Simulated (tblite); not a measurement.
**IPEA1-xTB run of CH3FSeSi (SMILES F[SiH]1C[Se]1)**

Aim: the energy change on altering one bond length of CH3FSeSi at IPEA1-xTB, from 2 runs. 

The calculation is run with tblite 0.8.0.

29 further runs of the same task are left out: 29 set aside as unsound or not needed.

### Step 1. The molecule

CH3FSeSi has 7 atoms, charge 0, and is taken as a singlet. SMILES: `F[SiH]1C[Se]1`. Geometry: a GFN2-xTB relaxation, a rough one for these elements and not checked as a minimum.

Bond lengths: F1–Si2 1.605 Å, Si2–C3 1.860 Å, Si2–Se4 2.243 Å, C3–Se4 2.040 Å, Si2–H5 1.438 Å, C3–H6 1.081 Å, C3–H7 1.080 Å. Some angles: F1–Si2–C3 115.5°, F1–Si2–Se4 117.8°, C3–Si2–Se4 58.7°, Si2–C3–Se4 70.1°, Si2–Se4–C3 51.2°, F1–Si2–H5 106.9°, C3–Si2–H5 127.1°, Se4–Si2–H5 124.5°, Si2–C3–H6 120.2°, Si2–C3–H7 120.4°.

### Step 2. Energy and forces at IPEA1-xTB

Contents of job.py:

```python
"""IPEA1-xTB energy and gradient with ASE"""
import json
import numpy as np
from ase import Atoms
from tblite.ase import TBLite
from ase.units import kcal, mol as mol_
from ase.units import Debye

atoms = Atoms(
    symbols=["F", "Si", "C", "Se", "H", "H", "H"],
    positions=[
        [0.448390, -1.716290, -1.198110],
        [-0.171130, -0.884370, 0.027190],
        [-0.000190, 0.963760, -0.091410],
        [1.246930, 0.240760, 1.351360],
        [-1.312470, -1.621750, 0.497390],
        [0.545780, 1.406920, -0.912320],
        [-0.757310, 1.610970, 0.325900],
    ],
)
start = atoms.get_positions()

atoms.calc = TBLite(method="IPEA1-xTB", accuracy=0.1, spin_polarization=1.0)
print(f"Energy: {atoms.get_potential_energy() / (kcal / mol_):.6f} kcal/mol")
print(f"Dipole: {np.linalg.norm(atoms.get_dipole_moment()) / Debye:.4f} D")
for a, q in zip(atoms, atoms.get_charges()):
    print(f"{a.symbol}{a.index + 1} {q:+.4f}")
print("Forces (eV/angstrom):")
for a, F in zip(atoms, atoms.get_forces()):
    print(f"{a.symbol:<2} {F[0]:11.6f} {F[1]:11.6f} {F[2]:11.6f}")
json.dump(dict(energy=atoms.get_potential_energy(), forces=atoms.get_forces().tolist(), dipole=atoms.get_dipole_moment().tolist(), charges=atoms.get_charges().tolist(),
               symbols=atoms.get_chemical_symbols(), start=start.tolist(), final=atoms.positions.tolist()), open("results.json", "w"))
```

Command:

```
$ python job.py
```

What it wrote:

```text
------------------------------------------------------------
  cycle        total energy    energy error   density error
------------------------------------------------------------
      1     -14.94019821002  -1.5048749E+01   3.4639044E-01
      2     -14.98170765648  -4.1509446E-02   1.9629767E-01
      3     -14.93337217476   4.8335482E-02   1.2039974E-01
      4     -14.99495088107  -6.1578706E-02   2.6961869E-02
      5     -14.99944985308  -4.4989720E-03   5.5558611E-03
      6     -14.99952805363  -7.8200548E-05   1.7760809E-03
      7     -14.99952882203  -7.6839694E-07   3.8135110E-04
      8     -14.99952950871  -6.8667927E-07   1.2431547E-04
      9     -14.99952957871  -7.0004251E-08   2.5271837E-05
     10     -14.99952958010  -1.3921060E-09   9.4334295E-06
     11     -14.99952958031  -2.0781243E-10   6.1580245E-06
     12     -14.99952958054  -2.3123015E-10   8.6338110E-08
------------------------------------------------------------

 total:                                   0.020 sec
Energy: -9412.346916 kcal/mol
Dipole: 2.4498 D
F1 -0.1795
Si2 +0.2836
C3 -0.0630
Se4 -0.1001
H5 -0.0203
H6 +0.0407
H7 +0.0385
Forces (eV/angstrom):
F    -0.320706    0.369205    0.623505
Si    0.815601    0.029073    0.385103
C    -1.077671   -0.745424   -0.831666
Se   -0.393635   -0.922045   -0.189200
H     0.606496    0.410297   -0.213134
H     0.098129    0.357626    0.143312
H     0.271786    0.501268    0.082079
```

Wall time 0.44 s (1 thread of Intel Xeon at 2.50GHz (Skylake/Cascade Lake), shared host).

### Step 3. The distorted shape

Contents of run.py:

```python
import json
import numpy as np
from tblite.interface import Calculator

symbols = ["F", "Si", "C", "Se", "H", "H", "H"]
numbers = np.array([9, 14, 6, 34, 1, 1, 1])
positions = np.array([  # bohr
    [1.022948, -3.479143, -2.611435],
    [-0.323389, -1.671217, 0.051382],
    [-0.000359, 1.821242, -0.172740],
    [2.356356, 0.454970, 2.553700],
    [-2.480209, -3.064663, 0.939931],
    [1.031375, 2.658693, -1.724035],
    [-1.431108, 3.044292, 0.615862],
])

calculator = Calculator("IPEA1-xTB", numbers, positions, charge=0, uhf=0)
calculator.set("accuracy", 0.1)
calculator.add("spin-polarization", 1.0)
wfn = calculator.singlepoint()

print(f"Energy: {wfn.get('energy') * 627.5095:.8f} kcal/mol")
eps = np.atleast_2d(wfn.get("orbital-energies")) * 27.211386
occ = np.atleast_2d(wfn.get("orbital-occupations"))
filled = occ.sum(axis=0) if eps.shape[0] == 1 else occ[0]
homo = np.nonzero(filled > 0.5)[0].max()
print(f"HOMO {eps[0, homo]:.4f} eV")
if homo + 1 < eps.shape[1]:
    print(f"LUMO {eps[0, homo + 1]:.4f} eV, gap {eps[0, homo + 1] - eps[0, homo]:.4f} eV")
mu = wfn.get("dipole") * 2.541746
print(f"Dipole moment: {np.linalg.norm(mu):.4f} D, components " + " ".join(f"{c:.4f}" for c in mu))
q = wfn.get("charges")
g = wfn.get("gradient")
print("atom     charge      dE/dx        dE/dy        dE/dz   (Eh/bohr)")
for i, s in enumerate(symbols):
    print(f"{s:<2}{i + 1:<3} {q[i]:9.4f} {g[i, 0]:12.7f} {g[i, 1]:12.7f} {g[i, 2]:12.7f}")
print(f"gradient norm {np.linalg.norm(g):.6f} Eh/bohr")
out = {k: np.asarray(wfn.get(k)).tolist() for k in ("energy", "gradient", "charges", "dipole", "orbital-energies", "orbital-occupations")}
out.update(symbols=symbols, positions=(positions * 0.529177210903).tolist())
json.dump(out, open("results.json", "w"))
```

Command:

```
$ python run.py
```

What it wrote:

```text
------------------------------------------------------------
  cycle        total energy    energy error   density error
------------------------------------------------------------
      1     -14.89630656282  -1.4995029E+01   3.4231883E-01
      2     -14.95358537133  -5.7278809E-02   1.9031723E-01
      3     -14.90323145344   5.0353918E-02   1.2811027E-01
      4     -14.97098887826  -6.7757425E-02   2.8741681E-02
      5     -14.97606581403  -5.0769358E-03   8.2958580E-03
      6     -14.97629568224  -2.2986821E-04   2.0445519E-03
      7     -14.97629459420   1.0880474E-06   8.7009031E-04
      8     -14.97629856360  -3.9694053E-06   1.4072765E-04
      9     -14.97629861830  -5.4694889E-08   2.9900243E-05
     10     -14.97629861674   1.5523298E-09   2.4917199E-05
     11     -14.97629862047  -3.7209755E-09   1.6789969E-06
------------------------------------------------------------

 total:                                   0.022 sec
Energy: -9397.76965918 kcal/mol
HOMO -11.3791 eV
LUMO -6.4814 eV, gap 4.8976 eV
Dipole moment: 3.1777 D, components -2.8726 1.0817 0.8222
atom     charge      dE/dx        dE/dy        dE/dz   (Eh/bohr)
F 1     -0.2670    0.0289236   -0.0372662   -0.0551236
Si2      0.3130   -0.0349467    0.0216414    0.0247607
C 3     -0.0568    0.0180250    0.0157588    0.0189204
Se4     -0.0699    0.0090273    0.0212198    0.0068672
H 5     -0.0083   -0.0152837   -0.0059396    0.0085403
H 6      0.0436   -0.0019320   -0.0068481   -0.0028601
H 7      0.0453   -0.0038133   -0.0085661   -0.0011048
gradient norm 0.097809 Eh/bohr
```

Run time: 0.42 s. Hardware: 1 thread of Intel Xeon at 2.50GHz (Skylake/Cascade Lake), shared host.

### Step 4. What came out

At IPEA1-xTB:

| quantity | value |
| --- | --- |
| first shape: total energy | -14.99953 Eh |
| first shape: dipole moment | 2.45 D |
| first shape: largest force on an atom | 1.552 eV/Å |
| distorted shape: total energy | -14.97630 Eh |
| distorted shape: dipole moment | 3.18 D |
| distorted shape: HOMO energy | -11.38 eV |
| distorted shape: LUMO energy | -6.48 eV |
| distorted shape: HOMO–LUMO gap | 4.90 eV |
| distorted shape: largest force on an atom | 3.731 eV/Å |
| energy change with the F1–Si2 bond stretched from 1.605 to 1.846 Å | 0.632 eV |

**Reading.** With the F1–Si2 bond stretched from 1.605 to 1.846 Å the energy rises by 0.63 eV (61.0 kJ/mol). The first shape isn't relaxed at this level, so the change isn't measured from a minimum. The largest force (first shape) is 1.55 eV/Å: the shape isn't a stationary point for this species at this level. Mulliken charges (first shape) run from -0.18 on F1 to +0.28 on Si2. Mulliken charges (distorted shape) run from -0.27 on F1 to +0.31 on Si2.
